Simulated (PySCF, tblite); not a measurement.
# CH9ClGeSi2: geometry, infrared bands and NMR shifts

Aim: predict the infrared bands and NMR shifts of CH9ClGeSi2 (`C[Si@H]([GeH3])[SiH2]Cl`).

Programs: tblite 0.8.0 and PySCF 2.14.0, with density-fitted response routines of our own. Each step states its level of theory. These are calculated values for one molecule in the gas phase, unless marked as measured. Atoms are numbered from 0 throughout.

## Step 1: Starting geometry

14 atoms, charge 0, multiplicity 1; geometry from: force field or distance geometry start.

Bonds of the start (Å): C0–Si1 1.85, Si1–Ge2 2.31, Si1–Si3 2.23, Si3–Cl4 2.10, C0–H5 1.12, C0–H6 1.13, C0–H7 1.11, Si1–H8 1.49, Ge2–H9 1.55, Ge2–H10 1.55, Ge2–H11 1.55, Si3–H12 1.45, Si3–H13 1.46.

## Step 2: Optimising the geometry with GFN2-xTB

The job: settings as JSON, then the geometry in Å.

```
{"job": {"kind": "relax", "xc": "GFN2-xTB", "basis": "xTB"}, "charge": 0, "multiplicity": 1}
C     -0.992600    -1.632200    -0.165600
Si    -0.052800    -0.155500     0.437600
Ge    -1.117400     1.845600    -0.002400
Si     2.043200    -0.143900    -0.329200
Cl     3.266600    -0.936000     1.187500
H     -1.201500    -2.331200     0.682800
H     -2.008100    -1.325400    -0.544700
H     -0.432200    -2.206600    -0.926500
H     -0.015500    -0.266300     1.925700
H     -2.632100     1.636200     0.275100
H     -0.586200     2.856400     1.052100
H     -0.846300     2.348200    -1.438200
H      2.200700    -0.929800    -1.538000
H      2.373300     1.239900    -0.638300
```

Command:

```console
$ OMP_NUM_THREADS=1 python probes_run.py task.json out
```

One launch serves the whole session: the jobs run in the order shown.

**Question.** This job is followed by: GFN2-xTB harmonic vibrations, gas phase; GIAO PBE0/pcSseg-1 NMR shielding, non-relativistic, gas phase. Predict these results of the whole session: strongest single infrared mode (GFN2-xTB); zero-point energy (GFN2-xTB); ¹³C shifts against TMS (PBE0/pcSseg-1); ¹H shifts against TMS (PBE0/pcSseg-1, means over atoms taken as alike); ²⁹Si shifts against TMS (PBE0/pcSseg-1); ⁷³Ge shifts against GeMe4 (PBE0/pcSseg-1); ³⁵Cl shifts against HCl (PBE0/pcSseg-1).

As calculated:

| quantity | value |
| --- | --- |
| strongest single infrared mode (GFN2-xTB) | 2016 cm⁻¹, 507 km/mol |
| zero-point energy (GFN2-xTB) | 53.0 kcal/mol |
| ¹³C shifts against TMS (PBE0/pcSseg-1) | -6.8 ppm |
| ¹H shifts against TMS (PBE0/pcSseg-1, means over atoms taken as alike) | 5.33, 5.29, 4.21, 3.05, 0.45 ppm |
| ²⁹Si shifts against TMS (PBE0/pcSseg-1) | -28.3, -74.8 ppm |
| ⁷³Ge shifts against GeMe4 (PBE0/pcSseg-1) | -374 ppm |
| ³⁵Cl shifts against HCl (PBE0/pcSseg-1) | -101 ppm |

What this shows: Relaxing lowered the energy by 0.527 eV in 136 steps; the close pair that moved most is Si1–Si3, from 2.232 to 2.328 Å. The lowest mode is imaginary (27i cm⁻¹), so the xTB geometry is not a minimum. The strongest single mode, at 2016 cm⁻¹, moves mainly H9 and H11. Unscaled tight-binding wavenumbers are off by several per cent, some by more. Its intensities can rank the bands wrongly. Spin-orbit coupling is left out, which matters for shieldings and couplings at and beside the heavy atoms.

Wall times with 14 atoms in the input: PBE0/pcSseg-1 NMR shielding in PySCF, 48 s, on one thread of Arm Neoverse N1. The times give a sense of scale. The hosts were shared, so the times are rough.
